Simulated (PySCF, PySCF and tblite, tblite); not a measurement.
# C7H12O: conformers and averaged spectra, part 2 of 4

PySCF and tblite. Atoms count from 0. The steps go on from the part before.

### 9 Single-point energy, conformer 1: PBE0/def2-TZVP

Job settings and geometry (Å):

```
{"job": {"xc": "PBE0", "basis": "def2-TZVP", "kind": "sp"}, "charge": 0, "multiplicity": 1}
O      3.162514    -0.270541    -0.874606
C      2.481554     0.469065    -0.216418
C      1.080066     0.175837     0.248141
C      0.130871     1.300543    -0.186825
C     -1.291370     1.038923     0.296151
C     -1.792991    -0.328350    -0.157010
C     -0.847381    -1.442385     0.280654
C      0.577502    -1.189995    -0.198958
H      2.870384     1.475872     0.097755
H      1.128300     0.204782     1.357083
H      0.137734     1.362277    -1.290336
H      0.494557     2.273456     0.184123
H     -1.311162     1.087064     1.400132
H     -1.963119     1.835693    -0.061832
H     -2.808459    -0.509916     0.230352
H     -1.875163    -0.335633    -1.259220
H     -1.204529    -2.416458    -0.090277
H     -0.854357    -1.511123     1.383959
H      0.617440    -1.232898    -1.301325
H      1.262461    -1.975534     0.155424
```

Output:

```text
coarse grid: 16128 points
cycle   1  E = -348.7826083304  dE =  9.903e-01  |g| = 8.185e-01  |ddm| = 3.214e+00
cycle   2  E = -348.3756074767  dE =  4.070e-01  |g| = 1.664e+00  |ddm| = 5.281e+00
cycle   3  E = -348.9173732803  dE = -5.418e-01  |g| = 1.716e-01  |ddm| = 4.482e+00
cycle   4  E = -348.9228719550  dE = -5.499e-03  |g| = 8.746e-02  |ddm| = 2.012e-01
cycle   5  E = -348.9245945336  dE = -1.723e-03  |g| = 1.498e-02  |ddm| = 8.119e-02
cycle   6  E = -348.9246436237  dE = -4.909e-05  |g| = 3.648e-03  |ddm| = 1.450e-02
cycle   7  E = -348.9246463008  dE = -2.677e-06  |g| = 1.073e-03  |ddm| = 9.220e-03
final grid: 154128 points
cycle   8  E = -348.9092858280  dE = -8.770e-05  |g| = 1.306e-02  |ddm| = 1.024e-01
cycle   9  E = -348.9092087037  dE =  7.712e-05  |g| = 2.378e-02  |ddm| = 2.955e-02
cycle  10  E = -348.9093201518  dE = -1.114e-04  |g| = 2.884e-03  |ddm| = 2.405e-02
cycle  11  E = -348.9093218127  dE = -1.661e-06  |g| = 4.833e-04  |ddm| = 3.860e-03
cycle  12  E = -348.9093218643  dE = -5.156e-08  |g| = 1.349e-04  |ddm| = 4.954e-04
cycle  13  E = -348.9093218682  dE = -3.938e-09  |g| = 3.626e-05  |ddm| = 1.648e-04
cycle  14  E = -348.9093218685  dE = -2.875e-10  |g| = 6.395e-06  |ddm| = 3.723e-05
converged SCF energy = -348.9093218685
```

Wall time 37 s (1 thread of Arm Neoverse V2, shared host); peak memory 1.2 GiB.

Key values: HOMO -7.26 eV, LUMO -0.58 eV; dipole 2.89 D.

### 10 Shieldings, conformer 2: PBE0/pcSseg-1

Job settings and geometry (Å):

```
{"job": {"xc": "PBE0", "basis": "pcSseg-1", "kind": "nmr", "pop": false}, "charge": 0, "multiplicity": 1}
O     -2.430393    -0.547223    -1.227114
C     -2.084424     0.238248    -0.386028
C     -1.056504    -0.022384     0.689657
C     -0.309605    -1.337970     0.484286
C      0.706340    -1.248642    -0.651549
C      1.657280    -0.070394    -0.468393
C      0.891447     1.240052    -0.319151
C     -0.105641     1.171961     0.833294
H     -2.550678     1.260455    -0.334193
H     -1.664648    -0.081365     1.614872
H     -1.033854    -2.141690     0.282941
H      0.209816    -1.595226     1.423516
H      1.271818    -2.191612    -0.721018
H      0.165845    -1.140296    -1.606770
H      2.274583    -0.232171     0.434521
H      2.358960    -0.008678    -1.315760
H      0.351736     1.452872    -1.260615
H      1.585826     2.081879    -0.166666
H     -0.683720     2.109440     0.904472
H      0.440666     1.073422     1.786661
```

Output:

```text
coarse grid: 16128 points
cycle   1  E = -348.5461331357  dE =  9.972e-01  |g| = 7.949e-01  |ddm| = 3.875e+00
cycle   2  E = -348.1709403843  dE =  3.752e-01  |g| = 1.599e+00  |ddm| = 2.267e+00
cycle   3  E = -348.6750611658  dE = -5.041e-01  |g| = 1.635e-01  |ddm| = 1.746e+00
cycle   4  E = -348.6803209184  dE = -5.260e-03  |g| = 7.838e-02  |ddm| = 2.060e-01
cycle   5  E = -348.6817016987  dE = -1.381e-03  |g| = 1.126e-02  |ddm| = 7.942e-02
cycle   6  E = -348.6817279166  dE = -2.622e-05  |g| = 2.662e-03  |ddm| = 1.244e-02
cycle   7  E = -348.6817292458  dE = -1.329e-06  |g| = 9.082e-04  |ddm| = 3.774e-03
final grid: 154128 points
cycle   8  E = -348.7424475146  dE = -3.337e-05  |g| = 1.314e-02  |ddm| = 3.654e-02
cycle   9  E = -348.7423650694  dE =  8.245e-05  |g| = 2.445e-02  |ddm| = 2.973e-02
cycle  10  E = -348.7424830135  dE = -1.179e-04  |g| = 2.648e-03  |ddm| = 2.010e-02
cycle  11  E = -348.7424845132  dE = -1.500e-06  |g| = 3.003e-04  |ddm| = 2.301e-03
cycle  12  E = -348.7424845321  dE = -1.889e-08  |g| = 7.084e-05  |ddm| = 3.994e-04
cycle  13  E = -348.7424845331  dE = -9.755e-10  |g| = 2.503e-05  |ddm| = 7.926e-05
converged SCF energy = -348.7424845331

GIAO shielding tensors (ppm)
atom      isotropic    diamagn.    paramagn.     s11        s22        s33       span
  0 O     -361.917     400.164    -762.081   -984.774   -464.355    363.379   1348.153
  1 C      -24.536     247.974    -272.510   -121.540    -31.952     79.885    201.425
  2 C      134.158     252.020    -117.862    104.835    140.918    156.721     51.886
  3 C      159.498     246.229     -86.731    151.902    158.910    167.681     15.779
  4 C      160.648     246.457     -85.809    154.749    160.601    166.594     11.845
  5 C      156.162     246.525     -90.363    151.775    157.523    159.187      7.413
  6 C      158.171     247.031     -88.860    154.553    159.125    160.835      6.282
  7 C      156.363     247.486     -91.123    151.044    157.465    160.581      9.537
  8 H       21.494      27.837      -6.343     19.000     19.954     25.528      6.528
  9 H       29.341      31.091      -1.751     24.724     28.124     35.173     10.449
 10 H       29.040      30.266      -1.226     25.491     26.242     35.388      9.897
 11 H       30.194      30.715      -0.521     26.232     28.165     36.185      9.953
 12 H       29.982      29.337       0.644     24.977     27.821     37.148     12.171
 13 H       29.818      30.716      -0.898     25.606     28.781     35.067      9.461
 14 H       30.175      30.207      -0.032     26.361     28.343     35.822      9.461
 15 H       29.749      29.145       0.603     24.919     27.533     36.795     11.876
 16 H       30.348      30.654      -0.305     26.910     28.656     35.479      8.569
 17 H       29.819      29.392       0.427     24.778     27.798     36.879     12.101
 18 H       29.221      30.706      -1.485     24.589     27.297     35.778     11.189
 19 H       29.731      30.963      -1.231     26.394     27.508     35.293      8.899
```

It took 31 s on 1 thread of Arm Neoverse V2, shared host; peak memory 1.1 GiB.

This run: HOMO -7.29 eV, LUMO -0.63 eV; dipole 2.64 D.

### 11 Single-point energy, conformer 2: PBE0/def2-TZVP

The job, as its differences from that of step 10:

```diff
@@ -1,2 +1,2 @@
-{"job": {"xc": "PBE0", "basis": "pcSseg-1", "kind": "nmr", "pop": false}, "charge": 0, "multiplicity": 1}
+{"job": {"xc": "PBE0", "basis": "def2-TZVP", "kind": "sp"}, "charge": 0, "multiplicity": 1}
 O     -2.430393    -0.547223    -1.227114
```

Output:

```text
coarse grid: 16128 points
cycle   1  E = -348.7811228294  dE =  9.880e-01  |g| = 8.196e-01  |ddm| = 3.251e+00
cycle   2  E = -348.3705156946  dE =  4.106e-01  |g| = 1.667e+00  |ddm| = 4.909e+00
cycle   3  E = -348.9161603601  dE = -5.456e-01  |g| = 1.750e-01  |ddm| = 4.171e+00
cycle   4  E = -348.9218045362  dE = -5.644e-03  |g| = 8.986e-02  |ddm| = 2.145e-01
cycle   5  E = -348.9236176531  dE = -1.813e-03  |g| = 1.386e-02  |ddm| = 8.321e-02
cycle   6  E = -348.9236598449  dE = -4.219e-05  |g| = 2.881e-03  |ddm| = 1.588e-02
cycle   7  E = -348.9236613972  dE = -1.552e-06  |g| = 1.012e-03  |ddm| = 6.551e-03
final grid: 154128 points
cycle   8  E = -348.9080913840  dE = -9.464e-05  |g| = 1.240e-02  |ddm| = 1.455e-01
cycle   9  E = -348.9080220495  dE =  6.933e-05  |g| = 2.256e-02  |ddm| = 3.007e-02
cycle  10  E = -348.9081223347  dE = -1.003e-04  |g| = 2.752e-03  |ddm| = 2.206e-02
cycle  11  E = -348.9081238141  dE = -1.479e-06  |g| = 5.402e-04  |ddm| = 3.601e-03
cycle  12  E = -348.9081238796  dE = -6.546e-08  |g| = 1.157e-04  |ddm| = 6.043e-04
cycle  13  E = -348.9081238824  dE = -2.826e-09  |g| = 3.131e-05  |ddm| = 1.726e-04
cycle  14  E = -348.9081238826  dE = -2.065e-10  |g| = 7.648e-06  |ddm| = 3.079e-05
converged SCF energy = -348.9081238826
```

Run time: 37 s. Hardware: 1 thread of Arm Neoverse V2, shared host; peak memory 1.2 GiB.

In short: HOMO -7.28 eV, LUMO -0.66 eV; dipole 2.65 D.

### 12 Shieldings, conformer 3: PBE0/pcSseg-1

Job settings and geometry (Å):

```
{"job": {"xc": "PBE0", "basis": "pcSseg-1", "kind": "nmr", "pop": false}, "charge": 0, "multiplicity": 1}
O      3.475026    -0.162777     0.790548
C      2.519767    -0.104115     0.064341
C      1.085419    -0.051710     0.514370
C      0.425743     1.248622     0.038568
C     -1.050235     1.299818     0.417962
C     -1.806163     0.081914    -0.101342
C     -1.155800    -1.214784     0.367646
C      0.319904    -1.272313    -0.011611
H      2.649983    -0.085237    -1.054016
H      1.101120    -0.074344     1.617584
H      0.523697     1.319231    -1.061028
H      0.962180     2.115522     0.457106
H     -1.137735     1.341246     1.518506
H     -1.503901     2.228321     0.035643
H     -2.859888     0.119648     0.218390
H     -1.816059     0.104412    -1.206328
H     -1.684920    -2.086039    -0.050665
H     -1.248333    -1.292759     1.465776
H      0.413832    -1.307049    -1.113305
H      0.781215    -2.196928     0.371461
```

Output:

```text
coarse grid: 16128 points
cycle   1  E = -348.5496547466  dE =  9.878e-01  |g| = 7.866e-01  |ddm| = 3.874e+00
cycle   2  E = -348.1981235516  dE =  3.515e-01  |g| = 1.565e+00  |ddm| = 2.102e+00
cycle   3  E = -348.6746412133  dE = -4.765e-01  |g| = 1.628e-01  |ddm| = 1.589e+00
cycle   4  E = -348.6800543415  dE = -5.413e-03  |g| = 7.455e-02  |ddm| = 1.976e-01
cycle   5  E = -348.6813030923  dE = -1.249e-03  |g| = 1.306e-02  |ddm| = 7.455e-02
cycle   6  E = -348.6813389818  dE = -3.589e-05  |g| = 3.569e-03  |ddm| = 1.381e-02
cycle   7  E = -348.6813415583  dE = -2.576e-06  |g| = 9.230e-04  |ddm| = 4.489e-03
final grid: 154128 points
cycle   8  E = -348.7413403688  dE = -4.206e-05  |g| = 1.323e-02  |ddm| = 3.664e-02
cycle   9  E = -348.7412544738  dE =  8.589e-05  |g| = 2.482e-02  |ddm| = 2.797e-02
cycle  10  E = -348.7413764917  dE = -1.220e-04  |g| = 2.596e-03  |ddm| = 1.928e-02
cycle  11  E = -348.7413779111  dE = -1.419e-06  |g| = 3.582e-04  |ddm| = 2.181e-03
cycle  12  E = -348.7413779389  dE = -2.780e-08  |g| = 9.967e-05  |ddm| = 4.808e-04
cycle  13  E = -348.7413779410  dE = -2.114e-09  |g| = 2.601e-05  |ddm| = 1.009e-04
cycle  14  E = -348.7413779412  dE = -1.520e-10  |g| = 4.395e-06  |ddm| = 2.519e-05
converged SCF energy = -348.7413779412

GIAO shielding tensors (ppm)
atom      isotropic    diamagn.    paramagn.     s11        s22        s33       span
  0 O     -360.454     394.398    -754.852   -967.340   -446.630    332.610   1299.950
  1 C      -22.854     248.469    -271.323   -121.631    -25.935     79.002    200.633
  2 C      131.276     249.243    -117.967    112.856    116.351    164.619     51.763
  3 C      157.533     247.443     -89.910    152.951    157.609    162.038      9.087
  4 C      157.856     245.655     -87.800    152.645    159.539    161.384      8.739
  5 C      156.767     246.398     -89.631    151.955    157.165    161.179      9.224
  6 C      157.856     245.659     -87.803    152.644    159.540    161.382      8.738
  7 C      157.520     247.461     -89.940    152.955    157.585    162.021      9.066
  8 H       21.879      27.594      -5.716     19.050     20.713     25.872      6.822
  9 H       29.575      32.716      -3.141     27.237     27.604     33.884      6.648
 10 H       30.080      31.009      -0.930     26.907     27.855     35.477      8.570
 11 H       29.842      30.257      -0.415     25.196     27.803     36.528     11.331
 12 H       30.019      30.147      -0.128     26.219     27.904     35.934      9.715
 13 H       29.552      28.987       0.566     24.784     27.325     36.547     11.763
 14 H       29.674      28.696       0.978     25.019     27.325     36.677     11.659
 15 H       30.129      30.028       0.101     26.505     27.992     35.890      9.385
 16 H       29.553      29.000       0.553     24.784     27.326     36.548     11.764
 17 H       30.018      30.156      -0.138     26.215     27.906     35.933      9.718
 18 H       30.081      31.020      -0.939     26.908     27.863     35.474      8.566
 19 H       29.845      30.277      -0.432     25.195     27.811     36.530     11.334
```

Run time: 32 s. Hardware: 1 thread of Arm Neoverse V2, shared host; peak memory 1.1 GiB.

This run: HOMO -7.20 eV, LUMO -0.57 eV; dipole 3.14 D.

### 13 Single-point energy, conformer 3: PBE0/def2-TZVP

The job, as its differences from that of step 12:

```diff
@@ -1,2 +1,2 @@
-{"job": {"xc": "PBE0", "basis": "pcSseg-1", "kind": "nmr", "pop": false}, "charge": 0, "multiplicity": 1}
+{"job": {"xc": "PBE0", "basis": "def2-TZVP", "kind": "sp"}, "charge": 0, "multiplicity": 1}
 O      3.475026    -0.162777     0.790548
```

Output:

```text
coarse grid: 16128 points
cycle   1  E = -348.7860443593  dE =  9.771e-01  |g| = 8.088e-01  |ddm| = 3.196e+00
cycle   2  E = -348.4041328655  dE =  3.819e-01  |g| = 1.627e+00  |ddm| = 4.008e+00
cycle   3  E = -348.9161428697  dE = -5.120e-01  |g| = 1.760e-01  |ddm| = 3.277e+00
cycle   4  E = -348.9221601433  dE = -6.017e-03  |g| = 8.449e-02  |ddm| = 1.946e-01
cycle   5  E = -348.9237671611  dE = -1.607e-03  |g| = 1.525e-02  |ddm| = 7.388e-02
cycle   6  E = -348.9238178495  dE = -5.069e-05  |g| = 3.834e-03  |ddm| = 1.421e-02
cycle   7  E = -348.9238208353  dE = -2.986e-06  |g| = 1.060e-03  |ddm| = 8.319e-03
final grid: 154128 points
cycle   8  E = -348.9085899902  dE = -1.045e-04  |g| = 1.281e-02  |ddm| = 1.128e-01
cycle   9  E = -348.9085124914  dE =  7.750e-05  |g| = 2.367e-02  |ddm| = 2.629e-02
cycle  10  E = -348.9086229534  dE = -1.105e-04  |g| = 2.777e-03  |ddm| = 1.953e-02
cycle  11  E = -348.9086244494  dE = -1.496e-06  |g| = 5.427e-04  |ddm| = 3.524e-03
cycle  12  E = -348.9086245157  dE = -6.630e-08  |g| = 1.502e-04  |ddm| = 6.563e-04
cycle  13  E = -348.9086245206  dE = -4.933e-09  |g| = 3.514e-05  |ddm| = 1.741e-04
cycle  14  E = -348.9086245209  dE = -2.717e-10  |g| = 5.857e-06  |ddm| = 4.164e-05
converged SCF energy = -348.9086245209
```

It took 37 s on 1 thread of Arm Neoverse V2, shared host; peak memory 1.2 GiB.

This run: HOMO -7.19 eV, LUMO -0.59 eV; dipole 3.19 D.

### 14 Shieldings, conformer 4: PBE0/pcSseg-1

Job settings and geometry (Å):

```
{"job": {"xc": "PBE0", "basis": "pcSseg-1", "kind": "nmr", "pop": false}, "charge": 0, "multiplicity": 1}
O      3.245093     0.559100    -0.297217
C      2.065895     0.381299    -0.456094
C      1.128560    -0.092284     0.626092
C      0.128699     1.010460     1.018163
C     -0.957400     1.243530    -0.029351
C     -1.682489    -0.052581    -0.376814
C     -0.704281    -1.130897    -0.830922
C      0.386619    -1.373456     0.210061
H      1.602613     0.571404    -1.460656
H      1.780244    -0.307275     1.487524
H      0.669093     1.945452     1.237918
H     -0.348770     0.702275     1.964501
H     -1.671844     1.995138     0.342293
H     -0.517412     1.674109    -0.945785
H     -2.228549    -0.411100     0.514904
H     -2.442693     0.127963    -1.153264
H     -0.252842    -0.831556    -1.792763
H     -1.237840    -2.073686    -1.030922
H      1.106416    -2.127444    -0.148554
H     -0.074259    -1.799770     1.117852
```

Output:

```text
coarse grid: 16128 points
cycle   1  E = -348.5448450763  dE =  9.772e-01  |g| = 7.861e-01  |ddm| = 3.856e+00
cycle   2  E = -348.2059014792  dE =  3.389e-01  |g| = 1.544e+00  |ddm| = 1.960e+00
cycle   3  E = -348.6693471068  dE = -4.634e-01  |g| = 1.713e-01  |ddm| = 1.464e+00
cycle   4  E = -348.6754419687  dE = -6.095e-03  |g| = 7.296e-02  |ddm| = 2.011e-01
cycle   5  E = -348.6766438375  dE = -1.202e-03  |g| = 1.147e-02  |ddm| = 7.056e-02
cycle   6  E = -348.6766704009  dE = -2.656e-05  |g| = 3.390e-03  |ddm| = 1.216e-02
cycle   7  E = -348.6766727223  dE = -2.321e-06  |g| = 9.561e-04  |ddm| = 4.255e-03
final grid: 154128 points
cycle   8  E = -348.7374521953  dE = -4.152e-05  |g| = 1.314e-02  |ddm| = 3.628e-02
cycle   9  E = -348.7373675096  dE =  8.469e-05  |g| = 2.458e-02  |ddm| = 2.715e-02
cycle  10  E = -348.7374879863  dE = -1.205e-04  |g| = 2.654e-03  |ddm| = 1.849e-02
cycle  11  E = -348.7374894537  dE = -1.467e-06  |g| = 3.795e-04  |ddm| = 2.135e-03
cycle  12  E = -348.7374894851  dE = -3.141e-08  |g| = 7.726e-05  |ddm| = 4.774e-04
cycle  13  E = -348.7374894863  dE = -1.195e-09  |g| = 2.527e-05  |ddm| = 8.596e-05
cycle  14  E = -348.7374894864  dE = -1.467e-10  |g| = 4.477e-06  |ddm| = 2.513e-05
converged SCF energy = -348.7374894864

GIAO shielding tensors (ppm)
atom      isotropic    diamagn.    paramagn.     s11        s22        s33       span
  0 O     -384.865     394.752    -779.617  -1051.334   -452.626    349.364   1400.698
  1 C      -25.244     250.474    -275.718   -127.099    -47.199     98.566    225.665
  2 C      136.357     248.395    -112.038    119.644    125.033    164.394     44.750
  3 C      154.101     245.905     -91.804    148.065    154.674    159.564     11.499
  4 C      160.069     246.250     -86.181    153.837    159.780    166.590     12.752
  5 C      155.697     246.193     -90.497    150.479    156.944    159.667      9.188
  6 C      160.186     246.302     -86.116    153.725    159.900    166.934     13.209
  7 C      155.451     245.838     -90.387    148.761    155.757    161.834     13.074
  8 H       20.840      29.027      -8.187     18.405     18.986     25.130      6.725
  9 H       29.400      31.782      -2.383     26.278     27.395     34.526      8.247
 10 H       29.508      29.827      -0.320     24.927     27.948     35.648     10.720
 11 H       29.757      30.433      -0.676     25.714     28.148     35.409      9.694
 12 H       29.769      28.962       0.807     24.871     27.628     36.809     11.938
 13 H       29.565      30.163      -0.597     26.101     27.374     35.222      9.121
 14 H       29.922      29.861       0.061     26.327     28.065     35.374      9.048
 15 H       29.441      28.843       0.599     24.868     27.317     36.139     11.272
 16 H       29.453      30.166      -0.714     25.864     27.302     35.192      9.328
 17 H       29.731      28.943       0.789     24.878     27.604     36.712     11.834
 18 H       29.511      29.746      -0.235     24.887     27.859     35.786     10.899
 19 H       29.770      30.383      -0.614     25.675     28.170     35.464      9.788
```

Wall time 32 s (1 thread of Arm Neoverse V2, shared host); peak memory 1.1 GiB.

Key values: HOMO -7.12 eV, LUMO -0.63 eV; dipole 3.14 D.

### 15 Single-point energy, conformer 4: PBE0/def2-TZVP

The job, as its differences from that of step 14:

```diff
@@ -1,2 +1,2 @@
-{"job": {"xc": "PBE0", "basis": "pcSseg-1", "kind": "nmr", "pop": false}, "charge": 0, "multiplicity": 1}
+{"job": {"xc": "PBE0", "basis": "def2-TZVP", "kind": "sp"}, "charge": 0, "multiplicity": 1}
 O      3.245093     0.559100    -0.297217
```

Output:

```text
coarse grid: 16128 points
cycle   1  E = -348.7811141453  dE =  9.666e-01  |g| = 8.079e-01  |ddm| = 3.210e+00
cycle   2  E = -348.4144270820  dE =  3.667e-01  |g| = 1.603e+00  |ddm| = 4.601e+00
cycle   3  E = -348.9105629904  dE = -4.961e-01  |g| = 1.854e-01  |ddm| = 3.778e+00
cycle   4  E = -348.9173775943  dE = -6.815e-03  |g| = 8.283e-02  |ddm| = 2.097e-01
cycle   5  E = -348.9189351971  dE = -1.558e-03  |g| = 1.310e-02  |ddm| = 7.398e-02
cycle   6  E = -348.9189712329  dE = -3.604e-05  |g| = 3.559e-03  |ddm| = 1.298e-02
cycle   7  E = -348.9189737953  dE = -2.562e-06  |g| = 1.111e-03  |ddm| = 8.534e-03
final grid: 154128 points
cycle   8  E = -348.9041848824  dE = -1.012e-04  |g| = 1.271e-02  |ddm| = 1.586e-01
cycle   9  E = -348.9041088013  dE =  7.608e-05  |g| = 2.343e-02  |ddm| = 3.033e-02
cycle  10  E = -348.9042173205  dE = -1.085e-04  |g| = 2.821e-03  |ddm| = 2.167e-02
cycle  11  E = -348.9042188498  dE = -1.529e-06  |g| = 5.890e-04  |ddm| = 3.983e-03
cycle  12  E = -348.9042189285  dE = -7.874e-08  |g| = 1.286e-04  |ddm| = 8.690e-04
cycle  13  E = -348.9042189321  dE = -3.581e-09  |g| = 3.246e-05  |ddm| = 1.980e-04
cycle  14  E = -348.9042189324  dE = -2.265e-10  |g| = 7.245e-06  |ddm| = 4.555e-05
converged SCF energy = -348.9042189324
```

Wall time 38 s (1 thread of Arm Neoverse V2, shared host); peak memory 1.2 GiB.

In short: HOMO -7.12 eV, LUMO -0.66 eV; dipole 3.18 D.

(Part 2 of 4 ends here.)
